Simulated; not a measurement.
# SnGeTe2: a closer look at a trial structure, part 2 of 2

The task, for SnGeTe2: see whether it has a gap, which orbitals make up the states near it and how charge is shared, tighten the relaxation, compute its phonons and locate the band edges and the effective masses.

DFT PBE, scalar-relativistic, plane waves, PAW. Earlier steps stand in the parts before.

### Step 4. Variant: n_extra_bands 16

File input.yaml:

```yaml
crystal:
  lattice:
    - [4.542295131, 0.0, -0.0044052187]
    - [0.0, 4.3738115197, 0.0]
    - [-0.2611788272, 0.0, 6.3162725004]
  atoms:
    - { symbol: Sn, position: [0.5081640939, 0.0, 0.4944835171] }
    - { symbol: Ge, position: [0.0483718567, 0.5, 0.9735477342] }
    - { symbol: Te, position: [0.9817293273, 0.5, 0.5241537334] }
    - { symbol: Te, position: [0.4617347222, 0.0, 0.0078140153] }
basis:
  ecutwfc: 420
kpoints:
  mp_grid: { grid: [8, 8, 6] }
hamiltonian:
  xc: pbe
scf:
  occupations: { method: gaussian, width: 0.01 }
  n_extra_bands: 16
output:
  forces: true
  eigenvalues: true
  stress: true
```

On the command line:

```
$ dft run input.yaml --threads 1 --pin off --max-ram 3072MiB --backend cpu --events-out ev --progress --plain --runs-dir out
```

Output (excerpt; [...] marks lines left out):

```text
Warning: RAYON_NUM_THREADS=1 ignored (pool sized by the plan → 1); use --threads N
scf.n_extra_bands = 16 over 30 filled bands (N_el = 60.0): the run solves 46 bands
[...]
Pseudopotentials: kind: paw
Pseudopotential: Sn, paw, valence charge 14, recommended cutoff 420 eV (normal), Sn.paw
Pseudopotential: Ge, paw, valence charge 14, recommended cutoff 420 eV (normal), Ge.paw
Pseudopotential: Te, paw, valence charge 16, recommended cutoff 420 eV (normal), Te.paw
Functional definition: PBE
[...]
Crystal: 4 atoms, lattice volume = 125.481 Å³
Basis set: ecut = 420 eV, 2483 PW (Γ), exchange–correlation on 64×60×90 points (8 copies of the dense FFT grid, shifted against one another)
Bands: 46, of which v1, the nominal top of the filled ones, is band 30 counted from 1 (29 counted from 0)
Symmetry: 2 space group operations
Space group: Pm (ITA 6), of the structure as read, at distance tolerance 5.0e-5 Å
k-points: 130 of 384 (time reversal used)
[...]
SCF iter   1: F=—  HF=-24279.799453 eV  |F-HF|=—  |Δ(HF+E_count)|=         —  Δρ=1.35e-3  dr2=3.72e-3  ethr=1.77e-3  ⟨swp⟩=7.3  Hψ=27951  notcnv=0  defer=584
[...]
SCF iter   6: F=-24279.796648 eV  HF=-24279.796648 eV  |F-HF|=2.83e-8  |Δ(HF+E_count)|=   1.50e-7  Δρ=6.62e-6  dr2=5.78e-8  ethr=1.67e-10  ⟨swp⟩=13.6  Hψ=34778  notcnv=0
[...]
SCF converged after 6 iterations
Free energy (F): -24279.796648 eV
[...]
E sigma→0 (E₀):  -24279.796648 eV
Fermi energy:    8.539620 eV
[...]
--- Forces (eV/Å), atoms counted from 1 ---
  atom   1  Sn    -0.00083248    -0.00000000     0.00018459
  atom   2  Ge    -0.00040030    -0.00000000     0.00067899
  atom   3  Te     0.00098739     0.00000000    -0.00015930
  atom   4  Te     0.00023503     0.00000000    -0.00069413
[...]
--- Stress (GPa, compression-positive) ---
        0.003194      -0.000000      -0.001786
       -0.000000       0.000920      -0.000000
       -0.001786      -0.000000       0.004172
  P = ⅓ Tr σ = 0.0028 GPa (0.028 kbar)
--- Band table (eV; the first three rows and the last of 130) ---
[...]
```

It took 31 s on 1 thread of Intel Xeon 6975P-C (Granite Rapids), shared host; peak memory 0.82 GiB.

| run | ending | energy change | pressure (GPa) | gap (eV) | force (eV/Å) | cycles | time |
| --- | --- | --- | --- | --- | --- | --- | --- |
| step 3 | converged | 0 | 0.0 | 0.17 | 0.00 | - | 2.2 min |
| variant | converged | 0.0 meV/atom | 0.0 | 0.17 | 0.00 | 6 | 31 s |

With the changed band count the energy agrees within 0.5 meV/atom.

### Step 5. Phonon dispersion

File input.yaml:

```yaml
crystal:
  lattice:
    - [4.542295131, 0.0, -0.0044052187]
    - [0.0, 4.3738115197, 0.0]
    - [-0.2611788272, 0.0, 6.3162725004]
  atoms:
    - { symbol: Sn, position: [0.5081640939, 0.0, 0.4944835171] }
    - { symbol: Ge, position: [0.0483718567, 0.5, 0.9735477342] }
    - { symbol: Te, position: [0.9817293273, 0.5, 0.5241537334] }
    - { symbol: Te, position: [0.4617347222, 0.0, 0.0078140153] }
basis:
  ecutwfc: 420
kpoints:
  mp_grid: { grid: [8, 8, 6] }
hamiltonian:
  xc: pbe
scf:
  occupations: { method: gaussian, width: 0.01 }
output:
  eigenvalues: true
phonons:
  method: dfpt
  eigenvectors: true
  qmesh: [2, 2, 1]
  temperatures: { t_max: 1000, t_step: 100 }
  qpath:
    path:
      - [0.0, 0.0, 0.0]
      - [0.0, 0.5, 0.0]
      - [0.0, 0.5, 0.5]
      - [0.0, 0.0, 0.5]
      - [0.0, 0.0, 0.0]
      - [-0.5, 0.0, 0.5]
      - [-0.5, 0.5, 0.5]
      - [0.0, 0.5, 0.0]
      - [-0.5, 0.5, 0.0]
      - [-0.5, 0.0, 0.0]
      - [0.0, 0.0, 0.0]
    npoints: 8
```

On the command line:

```
$ dft run input.yaml --threads 1 --pin off --max-ram 3072MiB --backend cpu --events-out ev --progress --plain --runs-dir out
```

Output:

```text
Warning: RAYON_NUM_THREADS=1 ignored (pool sized by the plan → 1); use --threads N
[... 10 set-up lines as earlier in the session ...]
Crystal: 4 atoms, lattice volume = 125.481 Å³
Basis set: ecut = 420 eV, 2483 PW (Γ), exchange–correlation on 64×60×90 points (8 copies of the dense FFT grid, shifted against one another)
Bands: 36, of which v1, the nominal top of the filled ones, is band 30 counted from 1 (29 counted from 0)
[... 1 set-up line as earlier in the session ...]
k-points: 130 of 384 (time reversal used)
[... 10 set-up lines as earlier in the session ...]
SCF iter   1: F=—  HF=-24279.799078 eV  |F-HF|=—  |Δ(HF+E_count)|=         —  Δρ=1.32e-3  dr2=3.59e-3  ethr=1.77e-3  ⟨swp⟩=7.9  Hψ=20461  notcnv=0
preconditioner: auto → Resta (q_TF=auto, 2.413 Å⁻¹)  ε∞=4.5  [insulator: Δε(μ)=0.160 eV  Ē_g=7.938 eV  σ=0.010 eV  W_gap=1.00  n_scr=30 (ndim 8)  ℏωp=14.8 eV  f_vac=0.016  D(μ)=0.00/eV (n_scr^D=0)  ε∞_Penn≈4.5]
SCF iter   2: F=—  HF=-24279.796549 eV  |F-HF|=—  |Δ(HF+E_count)|=   2.53e-3  Δρ=7.06e-4  dr2=7.40e-4  ethr=5.99e-6  ⟨swp⟩=2.8  Hψ=10493  notcnv=0  defer=202
SCF iter   3: F=—  HF=-24279.796632 eV  |F-HF|=—  |Δ(HF+E_count)|=   8.29e-5  Δρ=2.27e-4  dr2=6.28e-5  ethr=1.23e-6  ⟨swp⟩=2.0  Hψ=7033  notcnv=0  defer=202
SCF iter   4: F=—  HF=-24279.796642 eV  |F-HF|=—  |Δ(HF+E_count)|=   9.86e-6  Δρ=9.89e-5  dr2=1.23e-5  ethr=1.05e-7  ⟨swp⟩=2.0  Hψ=7071  notcnv=0  defer=202
SCF iter   5: F=—  HF=-24279.796649 eV  |F-HF|=—  |Δ(HF+E_count)|=   6.73e-6  Δρ=2.63e-5  dr2=1.03e-6  ethr=2.06e-8  ⟨swp⟩=2.0  Hψ=8378  notcnv=0  defer=202
SCF iter   6: F=—  HF=-24279.796647 eV  |F-HF|=—  |Δ(HF+E_count)|=   1.17e-6  Δρ=1.17e-5  dr2=1.90e-7  ethr=1.72e-9  ⟨swp⟩=2.0  Hψ=7068  notcnv=0  defer=202
SCF iter   7: F=—  HF=-24279.796648 eV  |F-HF|=—  |Δ(HF+E_count)|=   1.09e-7  Δρ=3.01e-6  dr2=1.54e-8  ethr=3.16e-10  ⟨swp⟩=2.0  Hψ=8378  notcnv=0  defer=202
SCF iter   8: F=—  HF=-24279.796648 eV  |F-HF|=—  |Δ(HF+E_count)|=   2.12e-8  Δρ=1.06e-6  dr2=1.62e-9  ethr=2.56e-11  ⟨swp⟩=2.0  Hψ=6428  notcnv=0  defer=202
SCF iter   9: F=—  HF=-24279.796648 eV  |F-HF|=—  |Δ(HF+E_count)|=  3.06e-10  Δρ=3.33e-7  dr2=1.85e-10  ethr=2.70e-12  ⟨swp⟩=2.0  Hψ=6428  notcnv=0  defer=202
SCF iter  10: F=—  HF=-24279.796648 eV  |F-HF|=—  |Δ(HF+E_count)|=  1.24e-10  Δρ=8.17e-8  dr2=1.12e-11  ethr=1.00e-12  ⟨swp⟩=2.1  Hψ=5772  notcnv=0  defer=202
SCF iter  11: F=-24279.796648 eV  HF=-24279.796648 eV  |F-HF|=3.64e-12  |Δ(HF+E_count)|=  3.64e-12  Δρ=2.90e-8  dr2=1.38e-12  ethr=1.00e-12  ⟨swp⟩=11.0  Hψ=23696  notcnv=0
SCF 1 converged in 11 iterations: F = -24279.796648 eV  dr2 = 1.38e-12
NSCF: frozen V_eff on 130 k-points
NSCF: frozen V_eff on 130 k-points
DFPT response loops at q = (0, 0, 0) (fractional): preconditioner auto → Resta (q_TF=auto, 2.413 Å⁻¹)  ε∞=18.9 (no band partly filled); β = 1.00, the filter's whole step (`scf.mixing.beta` (0.50) is not read by the response loops at its default; to damp them type it under 1.00, their step now; it binds the ground state too); Broyden in place of MSR1
NSCF: frozen V_eff on 260 k-points
DFPT response loops at q = (0, -0.5, 0) (fractional): mixed as the last ones told, above
NSCF: frozen V_eff on 260 k-points
DFPT response loops at q = (-0.5, 0, 0) (fractional): mixed as the last ones told, above
NSCF: frozen V_eff on 260 k-points
DFPT response loops at q = (-0.5, -0.5, 0) (fractional): mixed as the last ones told, above
SCF converged after 11 iterations
Free energy (F): -24279.796648 eV
Harris-Foulkes:  -24279.796648 eV  (|F-HF|=3.64e-12)
Internal energy: -24279.796648 eV  (E = F + TS)
E sigma→0 (E₀):  -24279.796648 eV
Fermi energy:    8.539645 eV
--- Per-component energies (eV) ---
  E_band       = -802.109483
  E_kinetic    = 653.866625
  E_local      = -5987.795601  (includes V_loc(G=0)·N_el)
  E_nonlocal   = -239.731941
  E_hartree    = 3276.333254
  E_xc         = -706.114812
  E_vxc        = -367.461384  (∫ρ·V_xc dr)
  E_paw        = -15472.629539  (= ΣΔE_a)
  E_vpaw       = -1413.653639  (= ΣTr[D̂ρ^β])
  E_aug_tail   = -0.000024  (compensation charges beyond the density's cutoff)
  E_ewald      = -5803.724610
  E_smearing   = -0.000000  (= −TS)
  E_closure    = 0.000000  (closes the sum)
  Σ components = -24279.796648   (vs F -24279.796648, Δ=0.00e0)
--- Band table (eV; the first three rows and the last of 130) ---
  k-point 0: bands = ["-28.4380", "-28.4359", "-28.4348", "-28.4291", "-28.4258", "-28.4219", "-28.4215", "-28.4158", "-28.4058", "-28.4026", "-16.5234", "-16.5226", "-16.5148", "-16.5113", "-16.5080", "-13.2215", "-13.2110", "-13.2093", "-13.2038", "-13.1999", "-4.1235", "-2.5696", "1.2320", "3.4982", "3.6712", "5.0734", "5.1423", "6.6365", "6.6541", "6.6785", "10.3534", "11.2442", "11.4887", "11.6925", "13.3304", "13.4254"]
  k-point 1: bands = ["-28.4380", "-28.4359", "-28.4348", "-28.4290", "-28.4258", "-28.4219", "-28.4214", "-28.4158", "-28.4058", "-28.4026", "-16.5234", "-16.5226", "-16.5148", "-16.5113", "-16.5080", "-13.2214", "-13.2110", "-13.2093", "-13.2038", "-13.1999", "-4.0503", "-2.7081", "1.2543", "3.2050", "4.0248", "5.1767", "5.2182", "6.4730", "6.5451", "7.1320", "10.3865", "10.6422", "11.5768", "11.6158", "13.1646", "13.1937"]
  k-point 2: bands = ["-28.4380", "-28.4359", "-28.4348", "-28.4290", "-28.4258", "-28.4219", "-28.4214", "-28.4158", "-28.4058", "-28.4026", "-16.5234", "-16.5226", "-16.5148", "-16.5113", "-16.5080", "-13.2212", "-13.2110", "-13.2092", "-13.2039", "-13.2000", "-3.8439", "-3.0381", "1.3684", "2.6694", "4.8367", "5.4314", "5.5262", "6.1663", "6.2233", "7.7387", "9.6236", "10.5751", "11.6629", "11.8106", "12.2996", "12.8006"]
  k-point 129: bands = ["-28.4378", "-28.4354", "-28.4351", "-28.4278", "-28.4261", "-28.4222", "-28.4203", "-28.4162", "-28.4053", "-28.4024", "-16.5246", "-16.5217", "-16.5137", "-16.5122", "-16.5074", "-13.2258", "-13.2123", "-13.2065", "-13.2015", "-13.1971", "-2.5266", "-2.4544", "0.3318", "1.3576", "3.8573", "3.8658", "4.2930", "4.3048", "7.3394", "7.8875", "9.6132", "9.6529", "13.0052", "13.0287", "13.2024", "13.3470"]
--- Phonons (Γ-DFPT): 12 representative perturbations + reference (Σ response iterations 37) ---
  ASR residual: 9.971e-5 → 0.000e0 eV/Å²; symmetrization residual: 2.572e-5 eV/Å²
  ASR residual per site (eV/Å²): 9.97e-5 3.16e-5 3.79e-5 6.64e-5
  Γ frequencies (cm⁻¹): 0.00 0.00 0.00 39.99 42.22 53.76 72.93 77.25 84.08 99.09 110.45 132.11
--- Phonons (arbitrary-q DFPT): 4 irreducible q on the 2×2×1 mesh ---
  q = [0.0000, 0.0000, 0.0000] (star 1, of the zone-centre solve; hermiticity 1.73e-5, symmetrization 1.70e-13): -0.00 -0.00 0.00 39.99 42.22 53.76 72.93 77.25 84.08 99.09 110.45 132.11
  q = [0.0000, -0.5000, 0.0000] (star 1, 12 solved perturbations on 130 of 384 k-point pairs; hermiticity 1.31e-5, symmetrization 2.31e-13): 42.37 51.57 62.86 65.89 75.01 92.50 95.30 110.43 112.83 123.54 128.17 143.96
  q = [-0.5000, 0.0000, 0.0000] (star 1, 12 solved perturbations on 130 of 384 k-point pairs; hermiticity 1.94e-5, symmetrization 6.96e-6): 38.23 42.05 45.81 59.17 70.08 91.54 99.69 107.20 116.71 119.50 129.99 152.15
  q = [-0.5000, -0.5000, 0.0000] (star 1, 12 solved perturbations on 130 of 384 k-point pairs; hermiticity 2.57e-5, symmetrization 5.10e-6): 35.78 39.98 42.55 47.38 58.35 62.33 84.90 89.61 91.02 93.78 107.37 125.13
  sum rule: each row above includes the acoustic sum rule's correction from the zone centre's row sums; it moved no ω² by more than (0.48 cm⁻¹)²
  mesh force constants: q→R imaginary residual 0.00e0; ASR residual 9.971e-5 → 0.000e0 eV/Å²; symmetrization residual 3.997e-15 eV/Å²
  interpolated dispersion: 81 rows × 12 modes
  density of states and harmonic sums: on the 14×14×10 q-mesh, interpolated from the force constants of a 2×2×1 supercell (no non-analytic term)
  largest difference from the sums on the solved wave vectors: F 2.03e-1 eV, S 2.64e-4 and C_V 6.07e-5 eV/K
  zero-point energy: 0.059633 eV/cell   skipped modes (ω ≤ 0): 34, of them read as no rigid motion or as one in doubt: 31 (4.439e-2 modes/cell left out, lowest -13.42 cm⁻¹)   left out of the sums: 3.83e-3 of the cell's modes: C_V's classical limit lies that fraction below 3 k_B per atom; for a crystal, a wire or a layer, F and S can be off by more, and a phonons.interpolated_qmesh denser along its periods is the remedy for the sampling
```

Run time: 23 min. Hardware: 1 thread of Intel Xeon 6975P-C (Granite Rapids), shared host; peak memory 1.9 GiB.

Frequencies at the path's corners, from the force constants of the 2×2×1 mesh (cm⁻¹):

```
point                                frequencies
    Z   42 52 63 66 75 92 95 110 113 124 128 144
    D   44 51 64 65 74 94 94 111 113 121 129 144
    B     13i 20 22 35 37 45 78 83 86 92 111 132
    A   18 41 56 68 70 90 94 108 117 119 131 152
    E      28 40 45 48 58 59 90 92 93 95 103 125
   C2      36 40 42 47 58 62 85 90 91 94 107 125
   Y2  38 42 46 59 70 92 100 107 117 120 130 152
```

Phonon density of states in bins of 5 cm⁻¹:

(bin centre (cm⁻¹), share of modes (%)): (-12.5, 0.1), (-7.5, 0.1), (-2.5, 0.1), (2.5, 0.2), (7.5, 0.3), (12.5, 0.6), (17.5, 1.2), (22.5, 1.8), (27.5, 2.3), (32.5, 2.8), (37.5, 3.5), (42.5, 4.2), (47.5, 5.1), (52.5, 6.4), (57.5, 5.3), (62.5, 4.6), (67.5, 5.2), (72.5, 3.1), (77.5, 1.4), (82.5, 1.6), (87.5, 3.1), (92.5, 7.8), (97.5, 4.6), (102.5, 6.2), (107.5, 6.7), (112.5, 5.3), (117.5, 4.1), (122.5, 2.2), (127.5, 3.7), (132.5, 3.4), (137.5, 1.4), (142.5, 0.9), (147.5, 0.5), (152.5, 0.2)

With imaginary modes the harmonic sums leave part of the spectrum out, so they are not quoted.

### Step 6. Seeking the band edges over the whole zone

File input.yaml:

```yaml
crystal:
  lattice:
    - [4.5427839, 0.0, 0.0]
    - [0.0, 4.373647, 0.0]
    - [-0.2550846, 0.0, 6.3128386]
  atoms:
    - { symbol: Sn, position: [0.507752, 0.0, 0.494706] }
    - { symbol: Ge, position: [0.048499, 0.5, 0.973975] }
    - { symbol: Te, position: [0.981943, 0.5, 0.523815] }
    - { symbol: Te, position: [0.461806, 0.0, 0.007503] }
basis:
  ecutwfc: 420
kpoints:
  mp_grid: { grid: [8, 8, 6] }
  band_path: { path: [VBM, CBM], npoints: 2 }
hamiltonian:
  xc: pbe
scf:
  occupations: { method: gaussian, width: 0.01 }
output:
  forces: false
  stress: false
  eigenvalues: true
checkpoint:
  read: start.run
  write: ck
  compress: false
  write_wavefunctions: false
  write_every: 100000
```

On the command line:

```
$ dft run input.yaml --threads 1 --pin off --max-ram 3072MiB --backend cpu --events-out ev --progress --plain --runs-dir out
```

Output (excerpt; [...] marks lines left out):

```text
[...]
SCF converged after 3 iterations
Free energy (F): -24279.796612 eV
[...]
E sigma→0 (E₀):  -24279.796612 eV
Fermi energy:    8.545457 eV
[...]
--- Band table (eV; the first three rows and the last of 130) ---
[...]
```

Wall time 66 s (1 thread of Intel Xeon 6975P-C (Granite Rapids), shared host); peak memory 0.7 GiB.

start.run is the saved state of the run that this one goes on from.

### Step 7. Levels beside the edges

Edit input.yaml of step 6 so:

```diff
@@ -14,3 +14,2 @@
   mp_grid: { grid: [8, 8, 6] }
-  band_path: { path: [VBM, CBM], npoints: 2 }
 hamiltonian:
@@ -23,2 +22,35 @@
   eigenvalues: true
+  eigenstates:
+    kpoints:
+      - [0.0, 0.5, 0.5]
+      - [0.01446013, 0.5, 0.499188041]
+      - [-0.01446013, 0.5, 0.500811959]
+      - [0.0, 0.513921751, 0.5]
+      - [0.0, 0.486078249, 0.5]
+      - [0.0, 0.5, 0.520094389]
+      - [0.0, 0.5, 0.479905611]
+      - [0.010224856, 0.509844164, 0.499425858]
+      - [-0.010224856, 0.490155836, 0.500574142]
+      - [0.010224856, 0.5, 0.513634737]
+      - [-0.010224856, 0.5, 0.486365263]
+      - [0.0, 0.509844164, 0.514208879]
+      - [0.0, 0.490155836, 0.485791121]
+      - [0.00834856, 0.508037727, 0.511132716]
+      - [-0.00834856, 0.491962273, 0.488867284]
+      - [0.0, 0.5, 0.5]
+      - [0.01446013, 0.5, 0.499188041]
+      - [-0.01446013, 0.5, 0.500811959]
+      - [0.0, 0.513921751, 0.5]
+      - [0.0, 0.486078249, 0.5]
+      - [0.0, 0.5, 0.520094389]
+      - [0.0, 0.5, 0.479905611]
+      - [0.010224856, 0.509844164, 0.499425858]
+      - [-0.010224856, 0.490155836, 0.500574142]
+      - [0.010224856, 0.5, 0.513634737]
+      - [-0.010224856, 0.5, 0.486365263]
+      - [0.0, 0.509844164, 0.514208879]
+      - [0.0, 0.490155836, 0.485791121]
+      - [0.00834856, 0.508037727, 0.511132716]
+      - [-0.00834856, 0.491962273, 0.488867284]
+    e_range: [-1.660414, 1.660414]
 checkpoint:
```

On the command line:

```
$ dft run input.yaml --threads 1 --pin off --max-ram 3072MiB --backend cpu --events-out ev --progress --plain --runs-dir out
```

Output (excerpt; [...] marks lines left out):

```text
Warning: checkpoint.read: basis.xc_grid differs: saved 2, current 1 (points along each axis for each point of the dense box; where the key is left out runs that use forces, runs that use the stress, dielectric runs by a finite field, finite-displacement phonons, runs of [...]
Warning: RAYON_NUM_THREADS=1 ignored (pool sized by the plan → 1); use --threads N
[...]
[... 5 set-up lines as earlier in the session ...]
[...]
Crystal: 4 atoms, lattice volume = 125.427 Å³
Basis set: ecut = 420 eV, 2483 PW (Γ)
Bands: 36, of which v1, the nominal top of the filled ones, is band 30 counted from 1 (29 counted from 0)
[... 2 set-up lines as earlier in the session ...]
k-points: 130 of 384 (time reversal used)
[...]
SCF iter   1: F=—  HF=-24279.796614 eV  |F-HF|=—  |Δ(HF+E_count)|=         —  Δρ=3.05e-6  dr2=1.39e-8  ethr=1.73e-7  ⟨swp⟩=3.6  Hψ=32803  notcnv=0
[...]
SCF iter   3: F=-24279.796612 eV  HF=-24279.796612 eV  |F-HF|=2.39e-9  |Δ(HF+E_count)|=   6.90e-9  Δρ=9.36e-7  dr2=1.74e-9  ethr=1.07e-11  ⟨swp⟩=1.0  Hψ=10984  notcnv=0
[...]
NSCF: frozen V_eff on 30 k-points
SCF converged after 3 iterations
Free energy (F): -24279.796612 eV
[...]
E sigma→0 (E₀):  -24279.796612 eV
Fermi energy:    8.545457 eV
[...]
--- Band table (eV; the first three rows and the last of 130) ---
[...]
```

Wall time 25 s (1 thread of Intel Xeon 6975P-C (Granite Rapids), shared host); peak memory 0.7 GiB.

The search puts the valence top at k = (0.000, 0.500, 0.500) and the conduction bottom at (0.000, 0.500, 0.500), 0.16 eV apart.

Effective masses from the curvature, by central differences over 0.02 1/Å, in electron masses along Cartesian directions (n/a: flat, of the wrong sign, or not an extremum):

```csv
carrier,band,x,y,z,[110],[101],[011],[111]
hole,30,0.09,0.19,0.19,0.13,0.23,0.18,0.22
electron,31,0.10,0.12,0.32,0.12,0.16,0.17,0.14
```

Spin-orbit coupling is left out. With atoms this heavy it can split or remix the bands at the edges, so these masses can change.

### Step 8. What came out

The summary covers parts 1 to 2.

| quantity | value |
| --- | --- |
| gap | 0.16 eV, direct on the path |
| Bader charges | Sn +0.64, Ge +0.40, Te -0.55 to -0.49 e |
| highest frequency on the q mesh (Γ without the LO field) | 152 cm⁻¹ |
| gap over the zone | 0.16 eV, direct |
| valence top, conduction bottom (fractional k) | (0.000, 0.500, 0.500), (0.000, 0.500, 0.500) |
| hole masses | 0.09 to 0.23 m0 along the directions sampled |
| electron masses | 0.10 to 0.32 m0 along the directions sampled |

**Reading.** It has a gap of 0.16 eV, with the valence top at D and the conduction bottom at D on the path. Of the projected weight, the top eV of the valence band is Te 5p (62 %) and Sn 5s (14 %), and the lowest eV of the conduction band Ge 4p (39 %) and Sn 5p (38 %). Bader charges of up to 0.6 e point to polar bonding. No mode on the 2×2×1 mesh is imaginary. Between the mesh points the interpolation dips to 13i cm⁻¹, which a finer mesh would have to confirm. The q mesh is coarse, so values between its points are rough. Electron masses come out at 0.10 to 0.32 and hole masses at 0.09 to 0.23 m0. These cover the sampled directions only. With so small a gap the bands are far from parabolic, so the masses hold only very near the edge. These runs have no spin-orbit coupling; with Te it would split and shift bands.
